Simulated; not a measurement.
# Sc: structure types compared, part 2 of 3

Which of 2 starting structures gives the lowest energy for Sc? Each is relaxed alike.

DFT r2SCAN, scalar-relativistic, plane waves, PAW.

## Step 6: Relaxing cell and atoms (candidate B)

input.yaml

```yaml
crystal:
  lattice:
    - [0.0, 3.057245911, 3.057245911]
    - [3.057245911, 0.0, 3.057245911]
    - [3.057245911, 3.057245911, 0.0]
  atoms:
    - { symbol: Sc, position: [0.5, 0.5, 0.5] }
    - { symbol: Sc, position: [0.75, 0.75, 0.75] }
basis:
  ecutwfc: 500
kpoints:
  mp_grid: { grid: [16, 16, 16] }
hamiltonian:
  xc: r2scan
scf:
  occupations: { method: gaussian, width: 0.1 }
output:
  forces: true
  stress: true
  eigenvalues: true
relax:
  adjacent_minimum: "off"
  f_tol: 0.01
  max_steps: 80
  cell: { stress_tol: 0.05 }
```

What it wrote:

```text
Warning: RAYON_NUM_THREADS=1 ignored (pool sized by the plan → 1); use --threads N
Engine: dft, x86_64-unknown-linux-gnu
Pseudopotentials: kind: paw
Pseudopotential: Sc, paw, valence charge 11, recommended cutoff 500 eV (meta_gga), Sc.paw
Functional definition: r2SCAN
  parameter k0 = 0.174
  parameter k1 = 0.065
  parameter a1 = 4.9479
  exchange = r2scan_x(k0 = k0, k1 = k1, a1 = a1)
  correlation = r2scan_c
Crystal: 2 atoms, lattice volume = 57.151 Å³
Basis set: ecut = 500 eV, 1459 PW (Γ), exchange–correlation on 128×128×128 points (64 copies of the dense FFT grid, shifted against one another)
Bands: 15, of which v1, the nominal top of the filled ones, is band 11 counted from 1 (10 counted from 0)
Symmetry: 48 space group operations
Space group: Fd-3m (ITA 227), of the structure as read, at distance tolerance 3.9e-5 Å
k-points: 145 of 4096
Non-local potential: Sc, projectors of the file, l = 0: 3, l = 1: 2, l = 2: 3, l = 3: 1
PAW form: soft (Blöchl's): semilocal exchange-correlation on the pseudo side does not see the compensation charge
PAW frozen core: Sc, regenerated for the run's functional (the file was generated under x = pbe(κ = 0.804, μ = 0.2195149727645171), c = pbe(β = 0.06672455060314922))
PAW one-centre angular grid: Sc, 590 points (default); XC on 160 Gauss nodes
Initial density: superposition of atomic densities (neutral atoms: chi_scale 0, normalization atom), corrected by the library's trained network
Initial wavefunctions: pseudopotential atomic-orbital guess
Functional: x = r2scan, c = r2scan; τ floored in thin density (d = 2e-4 eV/Å³)
SCF iter   1: F=—  HF=-4276.700114 eV  |F-HF|=—  |Δ(HF+E_count)|=         —  Δρ=1.35e-2  dr2=1.26e-1  dr2_τ=1.39e-2  ethr=1.77e-3  ⟨swp⟩=4.0  Hψ=9076  notcnv=0
preconditioner: auto → Kerker (q_TF=auto, 2.327 Å⁻¹)  [metal: Δε(μ)=0.008 eV  Ē_g=2.058 eV  σ=0.100 eV  W_gap=0.05  n_scr=14 (ndim 8)  ℏωp=12.0 eV  f_vac=0.000  D(μ)=3.67/eV (n_scr^D=50)]
SCF iter   2: F=—  HF=-4276.783589 eV  |F-HF|=—  |Δ(HF+E_count)|=   8.35e-2  Δρ=6.87e-3  dr2=3.14e-2  dr2_τ=1.13e-3  ethr=5.73e-4  ⟨swp⟩=2.5  Hψ=4767  notcnv=0  defer=1
SCF iter   3: F=—  HF=-4276.791344 eV  |F-HF|=—  |Δ(HF+E_count)|=   7.76e-3  Δρ=2.92e-3  dr2=6.04e-3  dr2_τ=2.47e-4  ethr=1.43e-4  ⟨swp⟩=2.0  Hψ=3081  notcnv=0  defer=1
SCF iter   4: F=—  HF=-4276.794553 eV  |F-HF|=—  |Δ(HF+E_count)|=   3.21e-3  Δρ=5.67e-4  dr2=3.03e-4  dr2_τ=2.67e-6  ethr=2.74e-5  ⟨swp⟩=2.0  Hψ=2649  notcnv=0  defer=1
SCF iter   5: F=—  HF=-4276.795009 eV  |F-HF|=—  |Δ(HF+E_count)|=   4.56e-4  Δρ=2.86e-4  dr2=3.18e-5  dr2_τ=1.45e-6  ethr=1.38e-6  ⟨swp⟩=3.0  Hψ=3900  notcnv=0  defer=1
SCF iter   6: F=—  HF=-4276.795077 eV  |F-HF|=—  |Δ(HF+E_count)|=   6.76e-5  Δρ=6.05e-5  dr2=1.47e-6  dr2_τ=7.36e-8  ethr=1.45e-7  ⟨swp⟩=3.0  Hψ=3782  notcnv=0  defer=1
SCF iter   7: F=-4276.795083 eV  HF=-4276.795082 eV  |F-HF|=1.63e-7  |Δ(HF+E_count)|=   5.86e-6  Δρ=1.09e-5  dr2=4.42e-8  dr2_τ=1.31e-9  ethr=4.55e-10  ⟨swp⟩=3.3  Hψ=9783  notcnv=0
SCF 1 converged in 7 iterations: F = -4276.795083 eV  dr2 = 4.42e-8
relax step   1: F+E_penalty+E_count = -4276.79508254 eV  Δ(F+E_penalty+E_count) = +0.000e0 eV  max|allowed force component| = 4.626e-17 eV/Å  Δτ_max = 0.0000 Å  P = +1.288 GPa  Ω = 57.151 Å³  (7 SCF iters, dr2 threshold 1.00e-7 eV, accepted)
Crystal: 2 atoms, lattice volume = 59.060 Å³
Initial density: handed on by an earlier stage of this run
Initial wavefunctions: those handed on with the density
iter 1 solved again at ethr=4.44e-6 eV; its pass at ethr=3.10e-3 eV (dr2=9.76e-4 eV) is discarded
SCF iter   1: F=—  HF=-4276.777603 eV  |F-HF|=—  |Δ(HF+E_count)|=         —  Δρ=1.31e-3  dr2=9.29e-4  dr2_τ=1.38e-2  ethr=4.44e-6  ⟨swp⟩=1.1  Hψ=14813  notcnv=0
preconditioner: auto → Kerker (q_TF=auto, 2.314 Å⁻¹)  [metal: Δε(μ)=0.016 eV  Ē_g=1.922 eV  σ=0.100 eV  W_gap=0.09  n_scr=14 (ndim 8)  ℏωp=11.8 eV  f_vac=0.000  D(μ)=3.95/eV (n_scr^D=50)]
SCF iter   2: F=—  HF=-4276.807755 eV  |F-HF|=—  |Δ(HF+E_count)|=   3.02e-2  Δρ=8.29e-4  dr2=4.81e-4  dr2_τ=1.09e-5  ethr=4.22e-6  ⟨swp⟩=2.0  Hψ=3819  notcnv=0
SCF iter   3: F=—  HF=-4276.807799 eV  |F-HF|=—  |Δ(HF+E_count)|=   4.39e-5  Δρ=5.64e-4  dr2=1.27e-4  dr2_τ=2.38e-5  ethr=2.18e-6  ⟨swp⟩=2.0  Hψ=3519  notcnv=0
SCF iter   4: F=—  HF=-4276.807775 eV  |F-HF|=—  |Δ(HF+E_count)|=   2.36e-5  Δρ=2.34e-4  dr2=1.75e-5  dr2_τ=1.59e-6  ethr=5.77e-7  ⟨swp⟩=3.0  Hψ=3832  notcnv=0
SCF iter   5: F=—  HF=-4276.807784 eV  |F-HF|=—  |Δ(HF+E_count)|=   9.14e-6  Δρ=5.21e-5  dr2=1.07e-6  dr2_τ=5.95e-8  ethr=7.95e-8  ⟨swp⟩=2.3  Hψ=3540  notcnv=0
SCF iter   6: F=-4276.807786 eV  HF=-4276.807786 eV  |F-HF|=1.42e-7  |Δ(HF+E_count)|=   1.52e-6  Δρ=1.45e-5  dr2=1.26e-7  dr2_τ=4.01e-9  ethr=9.09e-10  ⟨swp⟩=6.0  Hψ=10499  notcnv=0
SCF 2 converged in 6 iterations: F = -4276.807786 eV  dr2 = 1.26e-7
relax step   2: F+E_penalty+E_count = -4276.80778610 eV  Δ(F+E_penalty+E_count) = -1.270e-2 eV  max|allowed force component| = 2.475e-16 eV/Å  Δτ_max = 0.0000 Å  P = +0.969 GPa  Ω = 59.060 Å³  energy of the carried Pulay correction = -7.379e-4 eV  (6 SCF iters, dr2 threshold 2.00e-7 eV, accepted)
Crystal: 2 atoms, lattice volume = 65.707 Å³
Basis set: ecut = 500 eV, 1687 PW (Γ), exchange–correlation on 128×128×128 points (64 copies of the dense FFT grid, shifted against one another)
iter 1 solved again at ethr=1.78e-5 eV; its pass at ethr=3.10e-3 eV (dr2=3.91e-3 eV) is discarded
SCF iter   1: F=—  HF=-4276.537339 eV  |F-HF|=—  |Δ(HF+E_count)|=         —  Δρ=3.20e-3  dr2=4.03e-3  dr2_τ=1.45e-1  ethr=1.78e-5  ⟨swp⟩=2.0  Hψ=15642  notcnv=0
preconditioner: auto → Kerker (q_TF=auto, 2.273 Å⁻¹)  [metal: Δε(μ)=0.005 eV  Ē_g=1.719 eV  σ=0.100 eV  W_gap=0.03  n_scr=14 (ndim 8)  ℏωp=11.2 eV  f_vac=0.000  D(μ)=4.12/eV (n_scr^D=50)]
SCF iter   2: F=—  HF=-4276.814888 eV  |F-HF|=—  |Δ(HF+E_count)|=   2.78e-1  Δρ=2.25e-3  dr2=5.11e-3  dr2_τ=9.25e-5  ethr=1.78e-5  ⟨swp⟩=2.0  Hψ=4350  notcnv=0
SCF iter   3: F=—  HF=-4276.814319 eV  |F-HF|=—  |Δ(HF+E_count)|=   5.69e-4  Δρ=8.30e-4  dr2=3.72e-4  dr2_τ=5.84e-5  ethr=1.78e-5  ⟨swp⟩=3.0  Hψ=3952  notcnv=0
SCF iter   4: F=—  HF=-4276.814542 eV  |F-HF|=—  |Δ(HF+E_count)|=   2.23e-4  Δρ=6.14e-4  dr2=1.85e-4  dr2_τ=1.59e-5  ethr=1.69e-6  ⟨swp⟩=3.0  Hψ=3795  notcnv=0
SCF iter   5: F=—  HF=-4276.814571 eV  |F-HF|=—  |Δ(HF+E_count)|=   2.88e-5  Δρ=2.37e-4  dr2=2.77e-5  dr2_τ=2.16e-6  ethr=8.42e-7  ⟨swp⟩=2.8  Hψ=3557  notcnv=0
SCF iter   6: F=—  HF=-4276.814590 eV  |F-HF|=—  |Δ(HF+E_count)|=   1.86e-5  Δρ=2.27e-5  dr2=3.75e-7  dr2_τ=3.69e-9  ethr=1.26e-7  ⟨swp⟩=2.0  Hψ=3506  notcnv=0
SCF iter   7: F=—  HF=-4276.814591 eV  |F-HF|=—  |Δ(HF+E_count)|=   1.31e-6  Δρ=2.93e-5  dr2=4.61e-7  dr2_τ=3.86e-8  ethr=9.09e-10  ⟨swp⟩=6.0  Hψ=10486  notcnv=0
SCF iter   8: F=-4276.814591 eV  HF=-4276.814591 eV  |F-HF|=2.12e-8  |Δ(HF+E_count)|=   1.05e-7  Δρ=8.75e-6  dr2=4.79e-8  dr2_τ=3.01e-9  ethr=9.09e-10  ⟨swp⟩=2.2  Hψ=8168  notcnv=0
SCF 3 converged in 8 iterations: F = -4276.814591 eV  dr2 = 4.79e-8
relax step   3: F+E_penalty+E_count = -4276.81459111 eV  Δ(F+E_penalty+E_count) = -6.805e-3 eV  max|allowed force component| = 2.313e-16 eV/Å  Δτ_max = 0.0000 Å  P = -0.557 GPa  Ω = 65.707 Å³  energy of the carried Pulay correction = -3.128e-3 eV  (8 SCF iters, dr2 threshold 2.00e-7 eV, accepted)
Crystal: 2 atoms, lattice volume = 63.112 Å³
Basis set: ecut = 500 eV, 1639 PW (Γ), exchange–correlation on 128×128×128 points (64 copies of the dense FFT grid, shifted against one another)
iter 1 solved again at ethr=3.75e-6 eV; its pass at ethr=3.10e-3 eV (dr2=8.24e-4 eV) is discarded
SCF iter   1: F=—  HF=-4276.768886 eV  |F-HF|=—  |Δ(HF+E_count)|=         —  Δρ=1.12e-3  dr2=9.05e-4  dr2_τ=1.93e-2  ethr=3.75e-6  ⟨swp⟩=1.5  Hψ=15244  notcnv=0
preconditioner: auto → Kerker (q_TF=auto, 2.289 Å⁻¹)  [metal: Δε(μ)=0.004 eV  Ē_g=1.814 eV  σ=0.100 eV  W_gap=0.02  n_scr=14 (ndim 8)  ℏωp=11.4 eV  f_vac=0.000  D(μ)=3.88/eV (n_scr^D=50)]
SCF iter   2: F=—  HF=-4276.819779 eV  |F-HF|=—  |Δ(HF+E_count)|=   5.09e-2  Δρ=6.08e-4  dr2=2.83e-4  dr2_τ=1.31e-5  ethr=3.75e-6  ⟨swp⟩=2.0  Hψ=4298  notcnv=0
SCF iter   3: F=—  HF=-4276.819804 eV  |F-HF|=—  |Δ(HF+E_count)|=   2.48e-5  Δρ=2.99e-4  dr2=2.85e-5  dr2_τ=7.46e-6  ethr=1.29e-6  ⟨swp⟩=3.0  Hψ=3935  notcnv=0
SCF iter   4: F=—  HF=-4276.819813 eV  |F-HF|=—  |Δ(HF+E_count)|=   9.91e-6  Δρ=1.50e-4  dr2=8.39e-6  dr2_τ=5.02e-7  ethr=1.29e-7  ⟨swp⟩=2.6  Hψ=3413  notcnv=0
SCF iter   5: F=—  HF=-4276.819824 eV  |F-HF|=—  |Δ(HF+E_count)|=   1.00e-5  Δρ=4.56e-5  dr2=1.12e-6  dr2_τ=5.70e-8  ethr=3.81e-8  ⟨swp⟩=3.0  Hψ=3925  notcnv=0
SCF iter   6: F=-4276.819825 eV  HF=-4276.819825 eV  |F-HF|=1.74e-7  |Δ(HF+E_count)|=   1.72e-6  Δρ=1.07e-5  dr2=1.35e-7  dr2_τ=2.99e-9  ethr=9.09e-10  ⟨swp⟩=2.7  Hψ=8581  notcnv=0
SCF 4 converged in 6 iterations: F = -4276.819825 eV  dr2 = 1.35e-7
relax step   4: F+E_penalty+E_count = -4276.81982541 eV  Δ(F+E_penalty+E_count) = -5.234e-3 eV  max|allowed force component| = 2.035e-16 eV/Å  Δτ_max = 0.0000 Å  P = +0.035 GPa  Ω = 63.112 Å³  energy of the carried Pulay correction = -2.227e-3 eV  (6 SCF iters, dr2 threshold 2.00e-7 eV, accepted)
Basis set: ecut = 500 eV, 1639 PW (Γ), exchange–correlation on 144×144×144 points (64 copies of the dense FFT grid, shifted against one another)
Initial wavefunctions: pseudopotential atomic-orbital guess (no wavefunctions were taken with the density)
iter 1 solved again at ethr=5.59e-8 eV; its pass at ethr=3.10e-3 eV (dr2=1.23e-5 eV) is discarded
SCF iter   1: F=—  HF=-4276.822587 eV  |F-HF|=—  |Δ(HF+E_count)|=         —  Δρ=2.47e-4  dr2=4.49e-6  dr2_τ=4.23e-5  ethr=5.59e-8  ⟨swp⟩=4.0  Hψ=16796  notcnv=0
preconditioner: auto → Kerker (q_TF=auto, 2.289 Å⁻¹)  [metal: Δε(μ)=0.005 eV  Ē_g=1.812 eV  σ=0.100 eV  W_gap=0.03  n_scr=14 (ndim 8)  ℏωp=11.4 eV  f_vac=0.000  D(μ)=3.88/eV (n_scr^D=50)]
SCF iter   2: F=—  HF=-4276.822602 eV  |F-HF|=—  |Δ(HF+E_count)|=   1.52e-5  Δρ=1.31e-4  dr2=1.28e-6  dr2_τ=1.69e-6  ethr=2.04e-8  ⟨swp⟩=2.9  Hψ=3779  notcnv=0
SCF iter   3: F=—  HF=-4276.822606 eV  |F-HF|=—  |Δ(HF+E_count)|=   4.01e-6  Δρ=7.43e-6  dr2=3.75e-8  dr2_τ=8.69e-9  ethr=5.81e-9  ⟨swp⟩=2.0  Hψ=3492  notcnv=0
SCF iter   4: F=—  HF=-4276.822606 eV  |F-HF|=—  |Δ(HF+E_count)|=   6.55e-8  Δρ=3.13e-6  dr2=1.01e-8  dr2_τ=2.15e-10  ethr=1.70e-10  ⟨swp⟩=3.0  Hψ=3938  notcnv=0
SCF iter   5: F=—  HF=-4276.822606 eV  |F-HF|=—  |Δ(HF+E_count)|=   2.33e-8  Δρ=1.81e-6  dr2=4.37e-9  dr2_τ=1.16e-10  ethr=4.59e-11  ⟨swp⟩=3.0  Hψ=4027  notcnv=0
SCF iter   6: F=—  HF=-4276.822606 eV  |F-HF|=—  |Δ(HF+E_count)|=   5.71e-9  Δρ=4.37e-7  dr2=1.92e-10  dr2_τ=3.74e-12  ethr=1.99e-11  ⟨swp⟩=2.0  Hψ=2652  notcnv=0
SCF iter   7: F=-4276.822606 eV  HF=-4276.822606 eV  |F-HF|=5.46e-12  |Δ(HF+E_count)|=  1.54e-10  Δρ=7.69e-8  dr2=4.32e-12  dr2_τ=1.95e-13  ethr=1.00e-12  ⟨swp⟩=3.9  Hψ=9675  notcnv=0
SCF 5 converged in 7 iterations: F = -4276.822606 eV  dr2 = 4.32e-12
relax step   5: F+E_penalty+E_count = -4276.82260637 eV  Δ(F+E_penalty+E_count) = -2.781e-3 eV  max|allowed force component| = 1.897e-16 eV/Å  Δτ_max = 0.0000 Å  P = +0.063 GPa  Ω = 63.112 Å³  stress off target by 6.31e-2 GPa  SCF on the basis re-selected at this cell (its energy is not comparable with the rows above)  (7 SCF iters)
basis re-selected at this cell: Δ(F+E_penalty+E_count) = -2.781e-3 eV, ΔP = +0.028 GPa vs the last step (what re-selecting the basis moved, of the pressure what is left beyond the Pulay correction that the steps carried, after the strain that the cell walked since its last selection, with what the two solves' SCF thresholds leave and, on support functions, any second-order correction that the steps lacked; it is no measure of the basis error at this ecutwfc). The dense FFT grid was sized anew with the basis: this SCF ran on 36×36×36 points, the steps before it on 32×32×32, so part of this shift can come from that change (see relax.cell in the input reference). This SCF's stress stands 6.31e-2 GPa from its target on what of the cell is left free (relax.cell.stress_tol is 5.00e-2 GPa) and its largest allowed force component is 1.90e-16 eV/Å (relax.f_tol is 1.00e-2 eV/Å): not within both, so this SCF does not close the relaxation
Crystal: 2 atoms, lattice volume = 63.371 Å³
iter 1 solved again at ethr=5.13e-8 eV; its pass at ethr=3.10e-3 eV (dr2=1.13e-5 eV) is discarded
SCF iter   1: F=—  HF=-4276.822073 eV  |F-HF|=—  |Δ(HF+E_count)|=         —  Δρ=1.17e-4  dr2=8.53e-6  dr2_τ=2.03e-4  ethr=5.13e-8  ⟨swp⟩=2.0  Hψ=14995  notcnv=0
preconditioner: auto → Kerker (q_TF=auto, 2.287 Å⁻¹)  [metal: Δε(μ)=0.003 eV  Ē_g=1.806 eV  σ=0.100 eV  W_gap=0.02  n_scr=14 (ndim 8)  ℏωp=11.4 eV  f_vac=0.000  D(μ)=3.90/eV (n_scr^D=50)]
SCF iter   2: F=—  HF=-4276.822563 eV  |F-HF|=—  |Δ(HF+E_count)|=   4.90e-4  Δρ=6.64e-5  dr2=3.85e-6  dr2_τ=1.17e-7  ethr=3.88e-8  ⟨swp⟩=2.0  Hψ=3832  notcnv=0
SCF iter   3: F=—  HF=-4276.822563 eV  |F-HF|=—  |Δ(HF+E_count)|=   9.39e-8  Δρ=3.91e-5  dr2=5.23e-7  dr2_τ=1.52e-7  ethr=1.75e-8  ⟨swp⟩=2.0  Hψ=3434  notcnv=0
SCF iter   4: F=—  HF=-4276.822563 eV  |F-HF|=—  |Δ(HF+E_count)|=   1.94e-8  Δρ=1.91e-5  dr2=1.35e-7  dr2_τ=1.14e-8  ethr=2.38e-9  ⟨swp⟩=2.7  Hψ=3471  notcnv=0
SCF iter   5: F=—  HF=-4276.822563 eV  |F-HF|=—  |Δ(HF+E_count)|=   9.53e-8  Δρ=5.97e-6  dr2=1.80e-8  dr2_τ=1.12e-9  ethr=6.15e-10  ⟨swp⟩=3.0  Hψ=3923  notcnv=0
SCF iter   6: F=-4276.822563 eV  HF=-4276.822563 eV  |F-HF|=2.19e-9  |Δ(HF+E_count)|=   2.31e-8  Δρ=1.27e-6  dr2=1.69e-9  dr2_τ=4.86e-11  ethr=4.52e-11  ⟨swp⟩=4.3  Hψ=6520  notcnv=0
SCF 6 converged in 6 iterations: F = -4276.822563 eV  dr2 = 1.69e-9
relax step   6: F+E_penalty+E_count = -4276.82256274 eV  Δ(F+E_penalty+E_count) = +4.363e-5 eV  max|allowed force component| = 2.452e-16 eV/Å  Δτ_max = 0.0000 Å  P = +0.000 GPa  Ω = 63.371 Å³  energy of the carried Pulay correction = -9.454e-5 eV  (6 SCF iters, dr2 threshold 9.95e-9 eV, accepted)
iter 1 solved again at ethr=6.15e-8 eV; its pass at ethr=3.10e-3 eV (dr2=1.35e-5 eV) is discarded
SCF iter   1: F=—  HF=-4276.822659 eV  |F-HF|=—  |Δ(HF+E_count)|=         —  Δρ=9.77e-6  dr2=8.39e-9  dr2_τ=6.07e-8  ethr=6.15e-8  ⟨swp⟩=4.0  Hψ=16737  notcnv=0
preconditioner: auto → Kerker (q_TF=auto, 2.287 Å⁻¹)  [metal: Δε(μ)=0.002 eV  Ē_g=1.806 eV  σ=0.100 eV  W_gap=0.01  n_scr=14 (ndim 8)  ℏωp=11.4 eV  f_vac=0.000  D(μ)=3.90/eV (n_scr^D=50)]
SCF iter   2: F=—  HF=-4276.822659 eV  |F-HF|=—  |Δ(HF+E_count)|=   2.81e-7  Δρ=5.22e-6  dr2=3.04e-9  dr2_τ=2.56e-9  ethr=3.81e-11  ⟨swp⟩=2.7  Hψ=3887  notcnv=0
SCF iter   3: F=—  HF=-4276.822659 eV  |F-HF|=—  |Δ(HF+E_count)|=   5.38e-9  Δρ=5.04e-7  dr2=3.31e-10  dr2_τ=1.26e-11  ethr=1.38e-11  ⟨swp⟩=3.0  Hψ=3554  notcnv=0
SCF iter   4: F=—  HF=-4276.822659 eV  |F-HF|=—  |Δ(HF+E_count)|=  5.15e-10  Δρ=2.26e-7  dr2=5.29e-11  dr2_τ=4.93e-12  ethr=1.50e-12  ⟨swp⟩=3.0  Hψ=3839  notcnv=0
SCF iter   5: F=-4276.822659 eV  HF=-4276.822659 eV  |F-HF|=7.28e-12  |Δ(HF+E_count)|=  1.27e-10  Δρ=6.77e-8  dr2=1.81e-12  dr2_τ=5.06e-13  ethr=1.00e-12  ⟨swp⟩=6.0  Hψ=8501  notcnv=0
SCF 7 converged in 5 iterations: F = -4276.822659 eV  dr2 = 1.81e-12
relax step   7: F+E_penalty+E_count = -4276.82265880 eV  Δ(F+E_penalty+E_count) = -9.606e-5 eV  max|allowed force component| = 2.498e-16 eV/Å  Δτ_max = 0.0000 Å  P = +0.001 GPa  Ω = 63.371 Å³  stress off target by 8.76e-4 GPa  SCF on the basis re-selected at this cell (its energy is not comparable with the rows above)  (5 SCF iters)
basis re-selected at this cell: Δ(F+E_penalty+E_count) = -9.606e-5 eV, ΔP = +0.001 GPa vs the last step (what re-selecting the basis moved, of the pressure what is left beyond the Pulay correction that the steps carried, after the strain that the cell walked since its last selection, with what the two solves' SCF thresholds leave and, on support functions, any second-order correction that the steps lacked; it is no measure of the basis error at this ecutwfc). This SCF's stress stands 8.76e-4 GPa from its target on what of the cell is left free (relax.cell.stress_tol is 5.00e-2 GPa) and its largest allowed force component is 2.50e-16 eV/Å (relax.f_tol is 1.00e-2 eV/Å): within both
SCF converged after 5 iterations
Free energy (F): -4276.822659 eV
Harris-Foulkes:  -4276.822659 eV  (|F-HF|=7.28e-12)
Internal energy: -4276.803144 eV  (E = F + TS)
E sigma→0 (E₀):  -4276.812901 eV
Entropy (-TS):   -0.019515 eV (-9.757 meV/atom)
Fermi energy:    6.543417 eV
--- Per-component energies (eV) ---
  E_band       = -426.673925
  E_kinetic    = 521.178920
  E_local      = -2105.251492  (includes V_loc(G=0)·N_el)
  E_nonlocal   = 172.200516
  E_hartree    = 746.957753
  E_xc         = -197.459181
  E_vxc        = -280.052748  (∫ρ·V_xc dr)
  E_paw        = -1930.915740  (= ΣΔE_a)
  E_vpaw       = -247.830878  (= ΣTr[D̂ρ^β])
  E_aug_tail   = 0.000010  (compensation charges beyond the density's cutoff)
  E_vtau       = 19.166294  (kinetic-family band-sum trace: ∫τ·v_τ [+ j·A + Jᵃ·Aᵃ] dr)
  E_ewald      = -1483.036946
  E_core_change = -0.476984  (= ΣΔE_core)
  E_smearing   = -0.019515  (= −TS)
  E_closure    = -0.000000  (closes the sum)
  Σ components = -4276.822659   (vs F -4276.822659, Δ=0.00e0)
--- Forces (eV/Å), atoms counted from 1 ---
  atom   1  Sc     0.00000000     0.00000000     0.00000000
  atom   2  Sc    -0.00000000    -0.00000000    -0.00000000
  max |Σ_I F_I| component: 5.55e-17 eV/Å
--- Stress (GPa, compression-positive) ---
        0.000876      -0.000000      -0.000000
       -0.000000       0.000876      -0.000000
       -0.000000      -0.000000       0.000876
  P = ⅓ Tr σ = 0.0009 GPa (0.009 kbar)
--- Band table (eV; the first three rows and the last of 145) ---
  k-point 0: bands = ["-45.5537", "-45.2682", "-23.3641", "-23.3641", "-23.3641", "-22.8851", "-22.8851", "-22.8851", "2.0187", "6.4673", "6.4673", "6.9245", "6.9245", "6.9245", "8.3785"]
  k-point 1: bands = ["-45.5517", "-45.2703", "-23.3666", "-23.3666", "-23.3642", "-22.8855", "-22.8826", "-22.8826", "2.0730", "6.4356", "6.4356", "6.9240", "6.9781", "6.9781", "8.3027"]
  k-point 2: bands = ["-45.5457", "-45.2763", "-23.3736", "-23.3736", "-23.3648", "-22.8865", "-22.8755", "-22.8755", "2.2342", "6.3761", "6.3761", "6.9254", "7.0943", "7.0943", "8.0822"]
  k-point 144: bands = ["-45.4116", "-45.4116", "-23.4861", "-23.4861", "-23.1292", "-23.1292", "-22.7675", "-22.7675", "5.3669", "5.3669", "6.5561", "6.5561", "7.5004", "7.5004", "7.6096"]
--- Relaxed structure (5 steps of the walk, 5 accepted, 2 SCFs on fresh bases) ---
  F+E_penalty+E_count = -4276.82265880 eV   max|allowed force component| = 2.498e-16 eV/Å   (the final SCF, on the basis selected at the relaxed cell)
  cell:  # Å, volume = 63.3706 Å³
    - [4.7004806989706877e-33, 3.1643600847007898, 3.1643600847007898]
    - [3.1643600847007898, 3.5030682739912124e-33, 3.1643600847007898]
    - [3.1643600847007898, 3.1643600847007898, 1.197412427730464e-33]
  atoms:
    - { symbol: Sc, position: [0.49999999999999994, 0.49999999999999994, 0.49999999999999994] }
    - { symbol: Sc, position: [0.75, 0.75, 0.75] }
```

Run time: 58 s. Hardware: 1 thread of an x86-64 CPU, shared host; peak memory 0.73 GiB.

Step by step:

| step | energy from step 1 (eV/cell) | largest force component (eV/Å) | pressure (GPa) | volume (Å³) |
| --- | --- | --- | --- | --- |
| 1 | 0.0000 | 0.0000 | 1.29 | 57.15 |
| 2 | -0.0127 | 0.0000 | 0.97 | 59.06 |
| 3 | -0.0195 | 0.0000 | -0.56 | 65.71 |
| 4 | -0.0247 | 0.0000 | 0.04 | 63.11 |
| 5 | -0.0275 | 0.0000 | 0.06 | 63.11 |
| 6 | -0.0275 | 0.0000 | 0.00 | 63.37 |
| 7 | -0.0276 | 0.0000 | 0.00 | 63.37 |

Step 1 is the start. Steps 5, 7 each repeat the geometry before them on a plane-wave basis chosen anew, so the energy can jump there without any move.

Lengths and angles in the start's conventional setting:

|  | before | after | change |
| --- | --- | --- | --- |
| a (Å) | 6.114 | 6.329 | +3.5 % |
| b (Å) | 6.114 | 6.329 | +3.5 % |
| c (Å) | 6.114 | 6.329 | +3.5 % |
| volume (Å³/atom) | 28.58 | 31.69 | +10.9 % |
| shortest distance (Å) | 2.648 | 2.740 | +3.5 % |
| space group (0.01 Å) | Fd-3m | Fd-3m | same |

The run keeps the 48 symmetry operations of the start, so it could not have lowered the symmetry.

(Continued in part 3 of 3.)
